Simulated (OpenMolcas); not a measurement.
# C2H4ClSi (SMILES C=C[SiH]Cl), step by step, part 3 of 4

OpenMolcas 26.06. Earlier steps stand in the parts before.

## Step 5: The energy along one coordinate at SC-NEVPT2(3,3)/ANO-R1 (sfX2C, RICD fitting, pt2 variant SC-NEVPT2) (run 4)

The input, step4.inp:

```
>>> EXPORT MOLCAS_PRINT=2
>>> COPY $CurrDir/step2.RasOrb $Project.RasOrb
>>> ForEach K in (1, 2, 3, 4, 5, 6, 7, 8, 9)
&gateway
coord = $CurrDir/point$K.xyz
basis = ANO-R1
group = NoSym
ricd
&seward
&rasscf
fileorb = $Project.RasOrb
spin = 2
nactel = 3 0 0
inactive = 22
ras2 = 3
orblisting = Nothing
orbappear = Compact
&caspt2
sc-nevpt2
frozen = 12
>>> EndDo
```

Run with:

```sh
$ export MOLCAS_MEM=1860
$ pymolcas step4.inp > step4.log
```

Output:

```text
--- Start Module: gateway ---

                                              &GATEWAY

                       available to each process: 1.9 GB of memory, 1 thread

++    Symmetry information:
      ---------------------

                    Character Table for C1

                             E
                    a        1  x, y, xy, Rz, z, xz, Ry, yz, Rx, I
--

++    Basis set information:
      ----------------------

      Basis set label: C.ANO-R...3S2P1D.

      Electronic valence basis set:
      ------------------
      Associated Effective Charge   6.000000 au
      Associated Actual Charge      6.000000 au
      Nuclear Model: Finite nucleus - Gaussian distribution
        Gaussian exponent, Xi/bohr**(-2):  6.80775E+08

      Shell  nPrim  nBasis  Cartesian Spherical Contaminant
         s      12       3        X
         p       7       2        X
         d       3       1                 X

      Basis set label: SI.ANO-R...4S3P1D.

      Electronic valence basis set:
      ------------------
      Associated Effective Charge  14.000000 au
      Associated Actual Charge     14.000000 au
      Nuclear Model: Finite nucleus - Gaussian distribution
        Gaussian exponent, Xi/bohr**(-2):  4.34677E+08

      Shell  nPrim  nBasis  Cartesian Spherical Contaminant
         s      16       4        X
         p      11       3        X
         d       7       1                 X

      Basis set label: CL.ANO-R...4S3P1D.

      Electronic valence basis set:
      ------------------
      Associated Effective Charge  17.000000 au
      Associated Actual Charge     17.000000 au
      Nuclear Model: Finite nucleus - Gaussian distribution
        Gaussian exponent, Xi/bohr**(-2):  3.84638E+08

      Shell  nPrim  nBasis  Cartesian Spherical Contaminant
         s      17       4        X
         p      11       3        X
         d       7       1                 X

      Basis set label: H.ANO-R...2S1P.

      Electronic valence basis set:
      ------------------
      Associated Effective Charge   1.000000 au
      Associated Actual Charge      1.000000 au
      Nuclear Model: Finite nucleus - Gaussian distribution
        Gaussian exponent, Xi/bohr**(-2):  2.12482E+09

      Shell  nPrim  nBasis  Cartesian Spherical Contaminant
         s       7       2        X
         p       4       1        X
--

++    Molecular structure info:
      -------------------------

                    ************************************************
                    **** Cartesian Coordinates / bohr, angstrom ****
                    ************************************************

     Center  Label                x              y              z                     x              y              z
        1      C1               0.932415       1.831651      -1.087203              0.493413       0.969268      -0.575323
        2      C2               0.897456      -0.235142       0.358627              0.474913      -0.124432       0.189777
        3      SI3             -1.707557      -1.214338       1.789760             -0.903600      -0.642600       0.947100
[... 4 lines of this table left out ...]
        8      H8              -3.999227      -0.149477       0.550855             -2.116300      -0.079100       0.291500

                    ***************************************
                    *    InterNuclear Distances / bohr    *
                    ***************************************

               1 C1            2 C2            3 SI3           4 CL4           5 H5            6 H6
    1 C1       0.000000
    2 C2       2.522554        0.000000
    3 SI3      4.952213        3.129385        0.000000
    4 CL4      8.033877        5.811363        3.891494        0.000000
    5 H5       2.053444        4.006408        5.346476        8.718145        0.000000
    6 H6       2.052408        4.008537        6.859334        9.666250        3.483535        0.000000
    7 H7       3.953985        2.055811        4.494635        6.111072        5.809905        4.611520
    8 H8       5.561403        4.901203        2.814350        5.495474        4.885462        7.602796

               7 H7            8 H8
    7 H7       0.000000
    8 H8       6.748221        0.000000

                    *******************************************
                    *    InterNuclear Distances / angstrom    *
                    *******************************************

               1 C1            2 C2            3 SI3           4 CL4           5 H5            6 H6
    1 C1       0.000000
    2 C2       1.334878        0.000000
    3 SI3      2.620598        1.655999        0.000000
    4 CL4      4.251345        3.075241        2.059290        0.000000
    5 H5       1.086636        2.120100        2.829233        4.613444        0.000000
    6 H6       1.086087        2.121227        3.629803        5.115159        1.843407        0.000000
    7 H7       2.092359        1.087888        2.378458        3.233840        3.074469        2.440312
    8 H8       2.942968        2.593605        1.489290        2.908080        2.585275        4.023227

               7 H7            8 H8
    7 H7       0.000000
    8 H8       3.571005        0.000000

[... 142 lines left out ...]
                                         RASSCF iterations: Energy and convergence statistics
[... 22 lines left out ...]
      conf/sym  111     Coeff  Weight
[... 24 lines left out ...]
      Final state energy(ies):
[... 108 lines left out ...]
      Spin density orbitals for root   1 are written to the SPDORB.1 file
[... 93 lines left out ...]
      Reference energy:        -828.5696375193
[... 16 lines left out ...]
      Total energy:            -829.0413684501
[... 301 lines left out ...]
      Convergence after 12 iterations
[... 16 lines left out ...]
      Natural orbitals and occupation numbers for root  1
[... 23 lines left out ...]
::    RASSCF root number  1 Total energy:   -828.59420555
[... 117 lines left out ...]
 ###    WARNING: User changed nr of frozen orbitals.                         ###
[... 84 lines left out ...]
      Total energy:            -829.0647806971
[... 15 lines left out ...]
      Reference weight:           0.84247
[... 307 lines left out ...]
      Note: transformation to natural orbitals
[... 12 lines left out ...]
      *                                                    Final results                                                     *
[... 20 lines left out ...]
      Von Neumann Entropy (Root   1) =  0.59116
[... 162 lines left out ...]
      Imaginary shift                            0.00
[... 40 lines left out ...]
      Reference weight:           0.84020
[... 27 lines left out ...]
::    SC-NEVPT2 Root  1     Total energy:   -829.05837463
[... 296 lines left out ...]
      printout of CI-coefficients larger than  0.05 for root  1
[... 13 lines left out ...]
++    Final optimization conditions:
[... 46 lines left out ...]
      Dipole Moment (debye):
[... 151 lines left out ...]
 Compute H0 matrices for state    1
[... 29 lines left out ...]
  FINAL SC-NEVPT2 RESULT:
[... 228 lines left out ...]
      Nuclear repulsion energy =  164.43351197
[... 89 lines left out ...]
      energy=    -828.523275
[... 19 lines left out ...]
      RASSCF energy for state  1                   -828.52327495
[... 117 lines left out ...]
      Natural orbitals for root   1 are written to the RASORB.1 file
[... 92 lines left out ...]
  FINAL PC-NEVPT2 RESULT:
[... 15 lines left out ...]
      Reference energy:        -828.5232749550
[... 294 lines left out ...]
                                         RASSCF iterations: Energy and convergence statistics
[... 22 lines left out ...]
      conf/sym  111     Coeff  Weight
[... 26 lines left out ...]
      Final state energy(ies):
[... 108 lines left out ...]
      Spin density orbitals for root   1 are written to the SPDORB.1 file
[... 93 lines left out ...]
      Reference energy:        -828.4943314803
[... 16 lines left out ...]
      Total energy:            -828.9548714350
[... 301 lines left out ...]
      Convergence after 15 iterations
[... 16 lines left out ...]
      Natural orbitals and occupation numbers for root  1
[... 23 lines left out ...]
::    RASSCF root number  1 Total energy:   -828.49303311
[... 118 lines left out ...]
 ###    WARNING: User changed nr of frozen orbitals.                         ###
[... 84 lines left out ...]
      Total energy:            -828.9473044516
[... 15 lines left out ...]
      Reference weight:           0.84289
[... 307 lines left out ...]
      Note: transformation to natural orbitals
[... 12 lines left out ...]
      *                                                    Final results                                                     *
[... 20 lines left out ...]
      Von Neumann Entropy (Root   1) =  0.78577
[... 163 lines left out ...]
      Imaginary shift                            0.00
[... 40 lines left out ...]
      Reference weight:           0.84330
[... 27 lines left out ...]
::    SC-NEVPT2 Root  1     Total energy:   -828.94641360
[... 296 lines left out ...]
      printout of CI-coefficients larger than  0.05 for root  1
[... 12 lines left out ...]
++    Final optimization conditions:
[... 46 lines left out ...]
      Dipole Moment (debye):
[... 29 lines left out ...]
++    LoProp analysis:
      ----------------

++    Static properties:
      ------------------

      LoProp Charges per center

                   C1       C2       SI3      CL4      H5       H6       H7       H8
      Nuclear      6.0000   6.0000  14.0000  17.0000   1.0000   1.0000   1.0000   1.0000
      Electronic  -6.5341  -6.2472 -13.6514 -17.2750  -0.7380  -0.7421  -0.7386  -1.0735

      Total       -0.5341  -0.2472   0.3486  -0.2750   0.2620   0.2579   0.2614  -0.0735
--

      Natural Bond Order analysis for root number:  1

++    Natural Bond Order analysis
      ---------------------------
      Based on LoProp computed density
      -------------------------------------------------------------------------------------
      Atom A       Atom B       Bond Order | Atom A       Atom B       Bond Order
        C1           H5             0.781  |   SI3          H8             0.812
      -------------------------------------------------------------------------------------
      NBO located      3.186 electrons involved in    2 bonds.
      NBO located      0.988 non-bonded electrons on atom C1
      NBO located      0.998 non-bonded electrons on atom C2
      NBO located      0.906 non-bonded electrons on atom SI3
      NBO located      1.019 non-bonded electrons on atom SI3
      NBO located      0.998 non-bonded electrons on atom SI3
      NBO located      0.999 non-bonded electrons on atom SI3
      NBO located      1.000 non-bonded electrons on atom SI3
      NBO located      1.000 non-bonded electrons on atom SI3
      NBO located      0.962 non-bonded electrons on atom CL4
      NBO located      1.017 non-bonded electrons on atom CL4
      NBO located      0.998 non-bonded electrons on atom CL4
      NBO located      1.000 non-bonded electrons on atom CL4
      NBO located      1.000 non-bonded electrons on atom CL4
      NBO located      1.000 non-bonded electrons on atom CL4
      NBO located      1.000 non-bonded electrons on atom CL4
      The remaining    7.913 electrons are to be considered as diffuse
--

--

      Average orbitals are written to the RASORB file
      Natural orbitals for root   1 are written to the RASORB.1 file
      Spin density orbitals for root   1 are written to the SPDORB.1 file

--- Stop Module: rasscf /rc=_RC_ALL_IS_WELL_ ---
--- Module rasscf spent 1 second ---

--- Start Module: caspt2 ---

                                              &CASPT2

                       available to each process: 1.9 GB of memory, 1 thread

 ###############################################################################
 ###    WARNING: User changed nr of frozen orbitals.                         ###
 ###############################################################################

++    Wave function specifications:
      -----------------------------

      Number of closed shell electrons          20
      Number of electrons in active shells       3
      Max number of holes in RAS1 space          0
      Max number of electrons in RAS3 space      0
      Number of inactive orbitals               10
      Number of active orbitals                  3
      Number of secondary orbitals              59
      Spin quantum number                      0.5
      State symmetry                             1
      Number of CSFs                             8
      Number of CASSCF root(s) available         1
      NEVPT2 state passed to geometry opt.       1
      A file JOBMIX will be created
      This is a CASSCF or RASSCF reference function
--

++    Orbital specifications:
      -----------------------

      Symmetry species                           1
                                                 a
      Frozen orbitals                           12
      Inactive orbitals                         10
      Active orbitals                            3
      Secondary orbitals                        59
      Deleted orbitals                           0
      Number of basis functions                 84
--

++    NEVPT2 specifications:
      ----------------------

      Type of calculation                        SS-NEVPT2
      Internal contraction for energies          partially and strongly contracted
                                                 (PC-NEVPT2 and SC-NEVPT2)
      Denominator threshold for SC-NEVPT2        1.00E-09
      Fock operator                              state-specific
      0th-order Hamiltonian                      DYALL
      IPEA shift                                 0.00
      Real shift                                 0.00
      Imaginary shift                            0.00
      The input orbitals will be transformed to quasi-canonical
--

--------------------------------------------------------------------------------
 Estimated memory requirements:
  POLY3 :                   250248
  RHS:                      465436
  SIGMA :                   462400
  PRPCTL:                        0
 Available workspace:    232485872

++ NEVPT2 computation for group   1

********************************************************************************
 Multi-State initialization phase begins for group   1
--------------------------------------------------------------------------------
********************************************************************************
 Compute H0 matrices for state    1
--------------------------------------------------------------------------------
--------------------------------------------------------------------------------
 H0 matrices have been computed.

********************************************************************************
  NEVPT2 EQUATION SOLUTION
--------------------------------------------------------------------------------

  Total nr of NEVPT2 parameters:
   Before reduction:      325176
   After  reduction:      317279

 Variance of |WF0>:       1.2601883596
-----------------------------------------------------------------------------------------------------------------------------

  FINAL PC-NEVPT2 RESULT:

      Reference energy:        -828.4937894541
      E2 (Non-variational):      -0.4521255458
      E2 (Variational):          -0.4521255458
      Total energy:            -828.9459150000
      Residual norm:              0.0000000000
      Reference weight:           0.84348

      Contributions to the PC-NEVPT2 correlation energy
      Active & Virtual Only:         -0.0070226265
      One Inactive Excited:          -0.0553829158
      Two Inactive Excited:          -0.3897200035

  FINAL SC-NEVPT2 RESULT:

      Reference energy:        -828.4937894541
      E2 (Non-variational):      -0.4521091884
      E2 (Variational):          -0.4521091884
      Total energy:            -828.9458986425
      Residual norm:              0.0000000000
      Reference weight:           0.84351

      Contributions to the SC-NEVPT2 correlation energy
      Active & Virtual only:         -0.0070226174
      One Inactive Excited:          -0.0553667444
      Two Inactive Excited:          -0.3897198266

   (Skip denominator check etc. with SC-NEVPT2 wavefunction)

   (Skipping property calculation,
    use PROP keyword to activate)
--

  Total SC-NEVPT2 energies:
::    SC-NEVPT2 Root  1     Total energy:   -828.94589864

  A NEW JOBIPH FILE NAMED 'JOBMIX' IS PREPARED.
********************************************************************************
--- Stop Module: caspt2 /rc=_RC_ALL_IS_WELL_ ---

>>> END FOREACH

.##################.
.# Happy landing! #.
.##################.

    Timing: Wall=43.89 User=38.77 System=4.95
```

Run time: 44 s. Hardware: 1 thread of Intel Xeon 6975P-C (Granite Rapids), shared host; peak memory 0.08 GiB.

The scan, from its lowest point:

| Si3–C2 (Å) | energy (kJ/mol) |
| --- | --- |
| 1.656 | 59.3 |
| 1.841 | 0.0 |
| 2.025 | 14.6 |
| 2.301 | 87.5 |
| 2.669 | 195.9 |
| 3.129 | 286.4 |
| 3.681 | 306.5 |
| 4.417 | 308.6 |
| 5.522 | 309.9 |

(Part 3 of 4 ends here.)
